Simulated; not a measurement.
# C2H6BClO2: relaxing the atoms and harmonic vibrations, part 2 of 2

The task, for C2H6BClO2: 3 runs in a chain (relaxing the atoms and harmonic vibrations).

DFT PBE+D3(BJ), Gaussian basis def2-SVP, and further levels as typed in the inputs.

### 3 Relaxing the atoms: B3LYP+D3(BJ), Gaussian basis def2-TZVP

It takes the final geometry of step 2.

File input.yaml:

```yaml
relax:
  f_tol: 0.001
  max_steps: 200
crystal:
  periodic: [false, false, false]
  atoms:
    - { symbol: C, position_ang: [2.44014548, 0.23959692, 0.30602207] }
    - { symbol: O, position_ang: [1.08882875, 0.3808646, 0.69817581] }
    - { symbol: B, position_ang: [0.00125181, -0.00610532, -0.01204056] }
    - { symbol: Cl, position_ang: [0.16716336, -0.78596439, -1.63157976] }
    - { symbol: O, position_ang: [-1.21580662, 0.21548236, 0.54172109] }
    - { symbol: C, position_ang: [-2.46841628, -0.10662686, -0.03014071] }
    - { symbol: H, position_ang: [2.92157843, 1.23942424, 0.29035964] }
    - { symbol: H, position_ang: [2.53930181, -0.22508078, -0.69693131] }
    - { symbol: H, position_ang: [2.97311259, -0.38921579, 1.04933133] }
    - { symbol: H, position_ang: [-3.01954376, -0.78236793, 0.65636174] }
    - { symbol: H, position_ang: [-3.06407447, 0.82179332, -0.15348249] }
    - { symbol: H, position_ang: [-2.36354008, -0.60180238, -1.01779785] }
basis:
  gaussian: { orbitals: def2-TZVP }
hamiltonian:
  xc: { name: B3LYP }
  dispersion: d3bj
```

Run with:

```console
> dft run input.yaml --threads 2 --pin off --max-ram 6144MiB --backend cpu --events-out ev --progress --plain --runs-dir out
```

Output:

```text
Warning: RAYON_NUM_THREADS=2 ignored (pool sized by the plan → 2); use --threads N
The last accepted step is kept in <dir> (removed where the run ends without a failure and the disk answers)
Engine: dft, x86_64-unknown-linux-gnu
Functional definition: B3LYP
  parameter a0 = 0.2
  parameter ax = 0.72
  parameter ac = 0.81
  exchange = (1 - a0 - ax)*slater_x + ax*b88_x + a0*exact_x
  correlation = (1 - ac)*vwn_rpa_c + ac*lyp_c
1358 factors; their error is unknown
mean field evaluation 1: about -19462.4584 eV, gradient 7.2e1 eV
mean field evaluation 2: about -19449.0276 eV, gradient 1.1e2 eV
mean field evaluation 4: about -19472.0776 eV, gradient 4.7e0 eV
mean field evaluation 8: about -19472.1202 eV, gradient 4.6e-2 eV
mean field evaluation 16: about -19472.1419 eV, gradient 1.5e-4 eV
mean field -19472.14191646 eV, -715.5880167382 hartree, gradient 9.4e-6 eV, S^2 0.000000; 0 other end points of the search recorded, 0 dependent functions left out
the calculation of the forces begins
reference -19472.14221681 eV, -715.5880277758 hartree; 28, 28 occupied and 200, 200 virtual orbitals, 1358 factors
relax step   1: F+E_penalty+E_count = -19472.54357662 eV  Δ(F+E_penalty+E_count) = +0.000e0 eV  max|allowed force component| = 7.818e-1 eV/Å  Δτ_max = 0.0000 Å  (29 SCF iters, accepted)
these checks for a lower state are left out or cut short: starts, cluster_reference, orbital_swaps, neighbouring_geometries, increment
1358 factors; their error is unknown
mean field -19472.17981246 eV, -715.5894093903 hartree, gradient 1.7e-5 eV, S^2 0.000000; 0 other end points of the search recorded, 0 dependent functions left out
the calculation of the forces begins
reference -19472.18011053 eV, -715.5894203441 hartree; 28, 28 occupied and 200, 200 virtual orbitals, 1358 factors
relax step   2: F+E_penalty+E_count = -19472.58218720 eV  Δ(F+E_penalty+E_count) = -3.861e-2 eV  max|allowed force component| = 3.505e-1 eV/Å  Δτ_max = 0.0185 Å  (30 SCF iters, accepted)
these checks for a lower state are left out or cut short: starts, cluster_reference, orbital_swaps, neighbouring_geometries, increment
1358 factors; their error is unknown
mean field evaluation 32: about -19472.1845 eV, gradient 1.7e-5 eV
mean field -19472.18454208 eV, -715.5895832006 hartree, gradient 1.7e-5 eV, S^2 0.000000; 0 other end points of the search recorded, 0 dependent functions left out
the calculation of the forces begins
reference -19472.18483890 eV, -715.5895941087 hartree; 28, 28 occupied and 200, 200 virtual orbitals, 1358 factors
relax step   3: F+E_penalty+E_count = -19472.58721777 eV  Δ(F+E_penalty+E_count) = -5.031e-3 eV  max|allowed force component| = 6.112e-2 eV/Å  Δτ_max = 0.0075 Å  (31 SCF iters, accepted)
[... from here on, the SCF cycles and remarks between the steps are left out ...]
relax step   4: F+E_penalty+E_count = -19472.58737654 eV  Δ(F+E_penalty+E_count) = -1.588e-4 eV  max|allowed force component| = 2.101e-2 eV/Å  Δτ_max = 0.0037 Å  (31 SCF iters, accepted)
relax step   5: F+E_penalty+E_count = -19472.58744241 eV  Δ(F+E_penalty+E_count) = -6.586e-5 eV  max|allowed force component| = 8.366e-3 eV/Å  Δτ_max = 0.0044 Å  (32 SCF iters, accepted)
relax step   6: F+E_penalty+E_count = -19472.58745331 eV  Δ(F+E_penalty+E_count) = -1.091e-5 eV  max|allowed force component| = 2.707e-3 eV/Å  Δτ_max = 0.0040 Å  (32 SCF iters, accepted)
relax step   7: F+E_penalty+E_count = -19472.58749412 eV  Δ(F+E_penalty+E_count) = -4.081e-5 eV  max|allowed force component| = 2.087e-2 eV/Å  Δτ_max = 0.0270 Å  (29 SCF iters, accepted)
relax step   8: F+E_penalty+E_count = -19472.58752971 eV  Δ(F+E_penalty+E_count) = -3.558e-5 eV  max|allowed force component| = 2.929e-2 eV/Å  Δτ_max = 0.0222 Å  (29 SCF iters, accepted)
relax step   9: F+E_penalty+E_count = -19472.58756679 eV  Δ(F+E_penalty+E_count) = -3.708e-5 eV  max|allowed force component| = 3.014e-2 eV/Å  Δτ_max = 0.0180 Å  (30 SCF iters, accepted)
relax step  10: F+E_penalty+E_count = -19472.58730267 eV  Δ(F+E_penalty+E_count) = +2.641e-4 eV  max|allowed force component| = 7.865e-2 eV/Å  Δτ_max = 0.0483 Å  (31 SCF iters, rejected (line search))
relax step  11: F+E_penalty+E_count = -19472.58775267 eV  Δ(F+E_penalty+E_count) = -1.859e-4 eV  max|allowed force component| = 2.671e-2 eV/Å  Δτ_max = 0.0176 Å  (31 SCF iters, accepted)
relax step  12: F+E_penalty+E_count = -19472.58786531 eV  Δ(F+E_penalty+E_count) = -1.126e-4 eV  max|allowed force component| = 3.416e-2 eV/Å  Δτ_max = 0.0208 Å  (29 SCF iters, accepted)
relax step  13: F+E_penalty+E_count = -19472.58801482 eV  Δ(F+E_penalty+E_count) = -1.495e-4 eV  max|allowed force component| = 4.936e-2 eV/Å  Δτ_max = 0.0330 Å  (29 SCF iters, accepted)
relax step  14: F+E_penalty+E_count = -19472.58819027 eV  Δ(F+E_penalty+E_count) = -1.755e-4 eV  max|allowed force component| = 5.038e-2 eV/Å  Δτ_max = 0.0155 Å  (31 SCF iters, accepted)
relax step  15: F+E_penalty+E_count = -19472.58773251 eV  Δ(F+E_penalty+E_count) = +4.578e-4 eV  max|allowed force component| = 1.281e-1 eV/Å  Δτ_max = 0.0819 Å  (29 SCF iters, rejected (line search))
relax step  16: F+E_penalty+E_count = -19472.58888694 eV  Δ(F+E_penalty+E_count) = -6.967e-4 eV  max|allowed force component| = 2.936e-2 eV/Å  Δτ_max = 0.0400 Å  (30 SCF iters, accepted)
relax step  17: F+E_penalty+E_count = -19472.58860082 eV  Δ(F+E_penalty+E_count) = +2.861e-4 eV  max|allowed force component| = 1.274e-1 eV/Å  Δτ_max = 0.0976 Å  (29 SCF iters, rejected (line search))
relax step  18: F+E_penalty+E_count = -19472.58964607 eV  Δ(F+E_penalty+E_count) = -7.591e-4 eV  max|allowed force component| = 2.992e-2 eV/Å  Δτ_max = 0.0476 Å  (29 SCF iters, accepted)
relax step  19: F+E_penalty+E_count = -19472.59004296 eV  Δ(F+E_penalty+E_count) = -3.969e-4 eV  max|allowed force component| = 7.808e-2 eV/Å  Δτ_max = 0.0487 Å  (30 SCF iters, accepted)
relax step  20: F+E_penalty+E_count = -19472.58879425 eV  Δ(F+E_penalty+E_count) = +1.249e-3 eV  max|allowed force component| = 1.776e-1 eV/Å  Δτ_max = 0.0749 Å  (31 SCF iters, rejected (line search))
relax step  21: F+E_penalty+E_count = -19472.59129043 eV  Δ(F+E_penalty+E_count) = -1.247e-3 eV  max|allowed force component| = 5.661e-2 eV/Å  Δτ_max = 0.0374 Å  (29 SCF iters, accepted)
relax step  22: F+E_penalty+E_count = -19472.59213377 eV  Δ(F+E_penalty+E_count) = -8.433e-4 eV  max|allowed force component| = 5.556e-2 eV/Å  Δτ_max = 0.0367 Å  (30 SCF iters, accepted)
relax step  23: F+E_penalty+E_count = -19472.59292122 eV  Δ(F+E_penalty+E_count) = -7.874e-4 eV  max|allowed force component| = 8.486e-2 eV/Å  Δτ_max = 0.0549 Å  (30 SCF iters, accepted)
relax step  24: F+E_penalty+E_count = -19472.59374128 eV  Δ(F+E_penalty+E_count) = -8.201e-4 eV  max|allowed force component| = 8.529e-2 eV/Å  Δτ_max = 0.0300 Å  (30 SCF iters, accepted)
relax step  25: F+E_penalty+E_count = -19472.59533316 eV  Δ(F+E_penalty+E_count) = -1.592e-3 eV  max|allowed force component| = 1.297e-1 eV/Å  Δτ_max = 0.0772 Å  (29 SCF iters, accepted)
relax step  26: F+E_penalty+E_count = -19472.59657973 eV  Δ(F+E_penalty+E_count) = -1.247e-3 eV  max|allowed force component| = 1.131e-1 eV/Å  Δτ_max = 0.0397 Å  (30 SCF iters, accepted)
relax step  27: F+E_penalty+E_count = -19472.59184446 eV  Δ(F+E_penalty+E_count) = +4.735e-3 eV  max|allowed force component| = 2.651e-1 eV/Å  Δτ_max = 0.1334 Å  (30 SCF iters, rejected (line search))
relax step  28: F+E_penalty+E_count = -19472.59953757 eV  Δ(F+E_penalty+E_count) = -2.958e-3 eV  max|allowed force component| = 1.069e-1 eV/Å  Δτ_max = 0.0667 Å  (29 SCF iters, accepted)
relax step  29: F+E_penalty+E_count = -19472.60223872 eV  Δ(F+E_penalty+E_count) = -2.701e-3 eV  max|allowed force component| = 5.346e-2 eV/Å  Δτ_max = 0.0666 Å  (31 SCF iters, accepted)
relax step  30: F+E_penalty+E_count = -19472.59267585 eV  Δ(F+E_penalty+E_count) = +9.563e-3 eV  max|allowed force component| = 4.055e-1 eV/Å  Δτ_max = 0.1483 Å  (29 SCF iters, rejected (line search))
relax step  31: F+E_penalty+E_count = -19472.60326427 eV  Δ(F+E_penalty+E_count) = -1.026e-3 eV  max|allowed force component| = 1.259e-1 eV/Å  Δτ_max = 0.0585 Å  (30 SCF iters, accepted)
relax step  32: F+E_penalty+E_count = -19472.60468821 eV  Δ(F+E_penalty+E_count) = -1.424e-3 eV  max|allowed force component| = 1.343e-1 eV/Å  Δτ_max = 0.0732 Å  (30 SCF iters, accepted)
relax step  33: F+E_penalty+E_count = -19472.59673373 eV  Δ(F+E_penalty+E_count) = +7.954e-3 eV  max|allowed force component| = 2.919e-1 eV/Å  Δτ_max = 0.0933 Å  (30 SCF iters, rejected (line search))
relax step  34: F+E_penalty+E_count = -19472.60763707 eV  Δ(F+E_penalty+E_count) = -2.949e-3 eV  max|allowed force component| = 2.199e-2 eV/Å  Δτ_max = 0.0467 Å  (30 SCF iters, accepted)
relax step  35: F+E_penalty+E_count = -19472.60870965 eV  Δ(F+E_penalty+E_count) = -1.073e-3 eV  max|allowed force component| = 6.527e-2 eV/Å  Δτ_max = 0.0563 Å  (30 SCF iters, accepted)
relax step  36: F+E_penalty+E_count = -19472.60887813 eV  Δ(F+E_penalty+E_count) = -1.685e-4 eV  max|allowed force component| = 1.581e-1 eV/Å  Δτ_max = 0.0825 Å  (30 SCF iters, accepted)
relax step  37: F+E_penalty+E_count = -19472.61016041 eV  Δ(F+E_penalty+E_count) = -1.282e-3 eV  max|allowed force component| = 6.336e-2 eV/Å  Δτ_max = 0.0159 Å  (30 SCF iters, accepted)
relax step  38: F+E_penalty+E_count = -19472.61095248 eV  Δ(F+E_penalty+E_count) = -7.921e-4 eV  max|allowed force component| = 1.018e-2 eV/Å  Δτ_max = 0.0333 Å  (30 SCF iters, accepted)
relax step  39: F+E_penalty+E_count = -19472.61144722 eV  Δ(F+E_penalty+E_count) = -4.947e-4 eV  max|allowed force component| = 3.755e-2 eV/Å  Δτ_max = 0.0548 Å  (29 SCF iters, accepted)
relax step  40: F+E_penalty+E_count = -19472.60866656 eV  Δ(F+E_penalty+E_count) = +2.781e-3 eV  max|allowed force component| = 1.868e-1 eV/Å  Δτ_max = 0.0729 Å  (29 SCF iters, rejected (line search))
relax step  41: F+E_penalty+E_count = -19472.61173293 eV  Δ(F+E_penalty+E_count) = -2.857e-4 eV  max|allowed force component| = 3.113e-2 eV/Å  Δτ_max = 0.0339 Å  (29 SCF iters, accepted)
relax step  42: F+E_penalty+E_count = -19472.61186482 eV  Δ(F+E_penalty+E_count) = -1.319e-4 eV  max|allowed force component| = 2.824e-2 eV/Å  Δτ_max = 0.0159 Å  (31 SCF iters, accepted)
relax step  43: F+E_penalty+E_count = -19472.61194455 eV  Δ(F+E_penalty+E_count) = -7.973e-5 eV  max|allowed force component| = 1.354e-2 eV/Å  Δτ_max = 0.0200 Å  (30 SCF iters, accepted)
relax step  44: F+E_penalty+E_count = -19472.61196520 eV  Δ(F+E_penalty+E_count) = -2.066e-5 eV  max|allowed force component| = 6.923e-3 eV/Å  Δτ_max = 0.0077 Å  (32 SCF iters, accepted)
relax step  45: F+E_penalty+E_count = -19472.61197123 eV  Δ(F+E_penalty+E_count) = -6.027e-6 eV  max|allowed force component| = 4.258e-3 eV/Å  Δτ_max = 0.0021 Å  (31 SCF iters, accepted)
relax step  46: F+E_penalty+E_count = -19472.61197379 eV  Δ(F+E_penalty+E_count) = -2.556e-6 eV  max|allowed force component| = 2.864e-3 eV/Å  Δτ_max = 0.0014 Å  (31 SCF iters, accepted)
relax step  47: F+E_penalty+E_count = -19472.61197418 eV  Δ(F+E_penalty+E_count) = -3.945e-7 eV  max|allowed force component| = 1.972e-3 eV/Å  Δτ_max = 0.0005 Å  (31 SCF iters, accepted)
relax step  48: F+E_penalty+E_count = -19472.61197419 eV  Δ(F+E_penalty+E_count) = -8.760e-9 eV  max|allowed force component| = 1.846e-3 eV/Å  Δτ_max = 0.0000 Å  (32 SCF iters, accepted)
these checks for a lower state are left out or cut short: starts, cluster_reference, orbital_swaps, neighbouring_geometries, increment
1358 factors; their error is unknown
mean field evaluation 352: about -19472.2012 eV, gradient 1.8e-4 eV
mean field -19472.20123545 eV, -715.5901966706 hartree, gradient 1.7e-5 eV, S^2 0.000000; 0 other end points of the search recorded, 0 dependent functions left out
the calculation of the forces begins
reference -19472.20152857 eV, -715.5902074428 hartree; 28, 28 occupied and 200, 200 virtual orbitals, 1358 factors
relax step  49: F+E_penalty+E_count = -19472.61197453 eV  Δ(F+E_penalty+E_count) = -3.397e-7 eV  max|allowed force component| = 9.219e-5 eV/Å  Δτ_max = 0.0007 Å  (31 SCF iters, accepted)
1358 factors; their error is unknown
mean field -19472.20123545 eV, -715.5901966706 hartree, gradient 1.7e-5 eV, S^2 0.000000; 1 other end points of the search recorded, 0 dependent functions left out
the calculation of the forces begins
reference -19472.20152857 eV, -715.5902074428 hartree; 28, 28 occupied and 200, 200 virtual orbitals, 1358 factors
Total energy: -19472.61226765 eV, -715.6053018257 hartree
Atom 0 at     2.418934     0.308604     0.253036 Å, force     0.000016    -0.000009     0.000021 eV/Å
Atom 1 at     1.080595     0.435138     0.718765 Å, force    -0.000023    -0.000039    -0.000049 eV/Å
Atom 2 at    -0.003852     0.018033     0.037434 Å, force     0.000003     0.000036     0.000073 eV/Å
Atom 3 at     0.162473    -0.761540    -1.577057 Å, force     0.000007     0.000037    -0.000092 eV/Å
Atom 4 at    -1.216022     0.199556     0.595918 Å, force     0.000030    -0.000021    -0.000028 eV/Å
Atom 5 at    -2.444256    -0.189911    -0.007259 Å, force    -0.000012    -0.000016     0.000049 eV/Å
Atom 6 at     3.063596     0.733625     1.019461 Å, force    -0.000012     0.000012     0.000002 eV/Å
Atom 7 at     2.559578     0.851443    -0.682775 Å, force    -0.000055    -0.000002     0.000004 eV/Å
Atom 8 at     2.680684    -0.738980     0.097322 Å, force     0.000029    -0.000004     0.000019 eV/Å
Atom 9 at    -3.238714     0.085814     0.682995 Å, force    -0.000000     0.000041    -0.000018 eV/Å
Atom 10 at    -2.592959     0.324959    -0.957522 Å, force     0.000052    -0.000020    -0.000027 eV/Å
Atom 11 at    -2.470057    -1.266743    -0.180319 Å, force    -0.000034    -0.000015     0.000047 eV/Å
Dipole moment:     0.008825    -0.041349    -0.085693 e Å
```

It took 4.5 min on 2 threads of Intel Xeon Platinum 8375C at 2.90GHz (Ice Lake), shared host; peak memory 0.72 GiB.

The steps of the relaxation:

| step | E - E(step 1) (eV) | largest force component (eV/Å) |
| --- | --- | --- |
| 1 | 0.0000 | 0.7818 |
| 2 | -0.0386 | 0.3505 |
| 3 | -0.0436 | 0.0611 |
| 4 | -0.0438 | 0.0210 |
| 5 | -0.0439 | 0.0084 |
| 6 | -0.0439 | 0.0027 |
| 7 | -0.0439 | 0.0209 |
| 8 | -0.0440 | 0.0293 |
| 9 | -0.0440 | 0.0301 |
| 10 | -0.0437 | 0.0786 |
| 11 | -0.0442 | 0.0267 |
| 12 | -0.0443 | 0.0342 |
| 13 | -0.0444 | 0.0494 |
| 14 | -0.0446 | 0.0504 |
| 15 | -0.0442 | 0.1281 |
| 16 | -0.0453 | 0.0294 |
| 17 | -0.0450 | 0.1274 |
| 18 | -0.0461 | 0.0299 |
| 19 | -0.0465 | 0.0781 |
| 20 | -0.0452 | 0.1776 |
| 21 | -0.0477 | 0.0566 |
| 22 | -0.0486 | 0.0556 |
| 23 | -0.0493 | 0.0849 |
| 24 | -0.0502 | 0.0853 |
| 25 | -0.0518 | 0.1297 |
| 26 | -0.0530 | 0.1131 |
| 27 | -0.0483 | 0.2651 |
| 28 | -0.0560 | 0.1069 |
| 29 | -0.0587 | 0.0535 |
| 30 | -0.0491 | 0.4055 |
| 31 | -0.0597 | 0.1259 |
| 32 | -0.0611 | 0.1343 |
| 33 | -0.0532 | 0.2919 |
| 34 | -0.0641 | 0.0220 |
| 35 | -0.0651 | 0.0653 |
| 36 | -0.0653 | 0.1581 |
| 37 | -0.0666 | 0.0634 |
| 38 | -0.0674 | 0.0102 |
| 39 | -0.0679 | 0.0376 |
| 40 | -0.0651 | 0.1868 |
| 41 | -0.0682 | 0.0311 |
| 42 | -0.0683 | 0.0282 |
| 43 | -0.0684 | 0.0135 |
| 44 | -0.0684 | 0.0069 |
| 45 | -0.0684 | 0.0043 |
| 46 | -0.0684 | 0.0029 |
| 47 | -0.0684 | 0.0020 |
| 48 | -0.0684 | 0.0018 |
| 49 | -0.0684 | 0.0001 |

Step 1 is the start. Steps 10, 15, 17, 20, 27, 30, 33, 40 were tried and not accepted.

Before: Bond lengths: C1–O2 1.414 Å, O2–B3 1.355 Å, B3–Cl4 1.805 Å, B3–O5 1.355 Å, O5–C6 1.414 Å, C1–H7 1.110 Å, C1–H8 1.110 Å, C1–H9 1.110 Å, C6–H10 1.110 Å, C6–H11 1.110 Å, C6–H12 1.110 Å. Angles (14 of 17 angles, heavy atoms first): C1–O2–B3 126.4°, O2–B3–Cl4 121.3°, O2–B3–O5 117.4°, Cl4–B3–O5 121.3°, B3–O5–C6 126.4°, O2–C1–H7 109.2°, O2–C1–H8 112.2°, O2–C1–H9 109.3°, O5–C6–H10 109.2°, O5–C6–H11 109.3°, O5–C6–H12 112.2°, H7–C1–H8 109.0°, H7–C1–H9 108.2°, H8–C1–H9 109.0°.

After: Bond lengths: C1–O2 1.423 Å, O2–B3 1.347 Å, B3–Cl4 1.801 Å, B3–O5 1.347 Å, O5–C6 1.423 Å, C1–H7 1.088 Å, C1–H8 1.091 Å, C1–H9 1.091 Å, C6–H10 1.088 Å, C6–H11 1.091 Å, C6–H12 1.091 Å. Angles (14 of 17 angles, heavy atoms first): C1–O2–B3 124.4°, O2–B3–Cl4 120.9°, O2–B3–O5 118.2°, Cl4–B3–O5 120.9°, B3–O5–C6 124.4°, O2–C1–H7 107.0°, O2–C1–H8 111.0°, O2–C1–H9 111.0°, O5–C6–H10 107.0°, O5–C6–H11 111.0°, O5–C6–H12 111.0°, H7–C1–H8 109.5°, H7–C1–H9 109.5°, H8–C1–H9 108.9°.

### 4 Harmonic vibrations

It takes the final geometry of step 3.

File input.yaml:

```yaml
crystal:
  periodic: [false, false, false]
  atoms:
    - { symbol: C, position_ang: [2.41893432, 0.30860429, 0.25303578] }
    - { symbol: O, position_ang: [1.08059508, 0.43513791, 0.718765] }
    - { symbol: B, position_ang: [-0.00385194, 0.01803286, 0.03743382] }
    - { symbol: Cl, position_ang: [0.16247283, -0.76153984, -1.57705676] }
    - { symbol: O, position_ang: [-1.21602229, 0.19955573, 0.59591822] }
    - { symbol: C, position_ang: [-2.44425621, -0.18991086, -0.00725913] }
    - { symbol: H, position_ang: [3.0635961, 0.73362476, 1.01946058] }
    - { symbol: H, position_ang: [2.55957806, 0.85144301, -0.68277467] }
    - { symbol: H, position_ang: [2.68068383, -0.7389799, 0.09732196] }
    - { symbol: H, position_ang: [-3.2387136, 0.08581429, 0.68299546] }
    - { symbol: H, position_ang: [-2.59295865, 0.32495887, -0.95752236] }
    - { symbol: H, position_ang: [-2.47005653, -1.26674314, -0.1803189] }
basis:
  gaussian: { orbitals: def2-TZVP }
hamiltonian:
  xc: { name: B3LYP }
  dispersion: d3bj
phonons: {}
```

Run with:

```console
> dft run input.yaml --threads 2 --pin off --max-ram 6144MiB --backend cpu --events-out ev --progress --plain --runs-dir out
```

Output (excerpt; [...] marks lines left out):

```text
Warning: RAYON_NUM_THREADS=2 ignored (pool sized by the plan → 2); use --threads N
[...]
[... 1 set-up line as earlier in the session ...]
[...]
1358 factors; their error is unknown
[...]
mean field -19472.20123584 eV, -715.5901966851 hartree, gradient 6.7e-5 eV, S^2 0.000000; 0 other end points of the search recorded, 0 dependent functions left out
[...]
reference -19472.20152892 eV, -715.5902074556 hartree; 28, 28 occupied and 200, 200 virtual orbitals, 1358 factors
[...]
reference -19472.20146301 eV, -715.5902050335 hartree; 28, 28 occupied and 200, 200 virtual orbitals, 1358 factors
[...]
1358 factors; their error is unknown
mean field -19472.20127476 eV, -715.5901981154 hartree, gradient 1.5e-6 eV, S^2 0.000000; 0 other end points of the search recorded, 0 dependent functions left out
[...]
reference -19472.20156786 eV, -715.5902088865 hartree; 28, 28 occupied and 200, 200 virtual orbitals, 1358 factors
[...]
1358 factors; their error is unknown
```

### 5 More of the same log: n-vib

The log, continued (excerpt; [...] marks lines left out):

```text
mean field -19472.20107873 eV, -715.5901909112 hartree, gradient 1.5e-6 eV, S^2 0.000000; 0 other end points of the search recorded, 0 dependent functions left out
[...]
reference -19472.20137177 eV, -715.5902016803 hartree; 28, 28 occupied and 200, 200 virtual orbitals, 1358 factors
[...]
1358 factors; their error is unknown
[...]
1358 factors; their error is unknown
mean field -19472.20124568 eV, -715.5901970466 hartree, gradient 1.5e-6 eV, S^2 0.000000; 0 other end points of the search recorded, 0 dependent functions left out
[...]
reference -19472.20153877 eV, -715.5902078177 hartree; 28, 28 occupied and 200, 200 virtual orbitals, 1358 factors
[...]
1358 factors; their error is unknown
mean field -19472.20118145 eV, -715.5901946863 hartree, gradient 1.5e-6 eV, S^2 0.000000; 0 other end points of the search recorded, 0 dependent functions left out
[...]
```

### 6 The output, continued: n-vib

Output, continued (excerpt; [...] marks lines left out):

```text
reference -19472.20147451 eV, -715.5902054561 hartree; 28, 28 occupied and 200, 200 virtual orbitals, 1358 factors
[...]
1358 factors; their error is unknown
mean field -19472.20113450 eV, -715.5901929610 hartree, gradient 1.5e-6 eV, S^2 0.000000; 0 other end points of the search recorded, 0 dependent functions left out
[...]
reference -19472.20142755 eV, -715.5902037304 hartree; 28, 28 occupied and 200, 200 virtual orbitals, 1358 factors
[...]
Atom 10 at    -2.592959     0.324959    -0.957522 Å, force     0.000069    -0.000028    -0.000027 eV/Å
Atom 11 at    -2.470057    -1.266743    -0.180319 Å, force    -0.000041    -0.000017     0.000047 eV/Å
Dipole moment:     0.008824    -0.041349    -0.085693 e Å
Vibrations: 79.42 85.32 114.76 168.81 194.20 215.62 421.43 463.92 567.76 588.97 1014.26 1027.61 1178.59 1181.33 1186.23 1203.22 1298.13 1413.14 1496.24 1498.41 1501.80 1501.89 1502.25 1535.78 3036.07 3037.54 3100.38 3100.85 3129.00 3129.34 cm⁻¹, zero-point energy 2.477965 eV
```

Wall time 5.2 min (2 threads of Intel Xeon Platinum 8375C at 2.90GHz (Ice Lake), shared host); peak memory 0.65 GiB.

Harmonic frequencies from the force constants, with rigid motions projected out (i: imaginary):

```
mode  cm⁻¹
   1    79
   2    85
   3   115
   4   169
   5   194
   6   216
   7   422
   8   464
   9   568
  10   585
  11  1013
  12  1024
  13  1178
  14  1182
  15  1186
  16  1203
  17  1296
  18  1408
  19  1496
  20  1499
  21  1502
  22  1502
  23  1502
  24  1532
  25  3036
  26  3038
  27  3101
  28  3101
  29  3129
  30  3130
```

### 7 Summary of results

This closing draws on all 2 parts.

| step | level | energy above the lowest (eV) | charge | 2S+1 typed | ⟨S²⟩ | dipole (D) | time |
| --- | --- | --- | --- | --- | --- | --- | --- |
| 2 | PBE+D3(BJ), Gaussian basis def2-SVP | n/a | 0 | 1 | 0.00 | 0.39 | 30 s |
| 3 | B3LYP+D3(BJ), Gaussian basis def2-TZVP | 0.000 | 0 | 1 | 0.00 | 0.46 | 4.5 min |
| 4 | B3LYP+D3(BJ), Gaussian basis def2-TZVP | 0.000 | 0 | 1 | 0.00 | 0.46 | 5.2 min |

Energies compare only among runs of one formula, size, charge, level and basis; each such set counts from its lowest member.

| quantity | value |
| --- | --- |
| harmonic frequencies (step 4) | 79 to 3130 cm⁻¹ |
| zero-point energy (step 4) | 2.477 eV |

**Reading.** In step 4 all modes are real: a minimum.
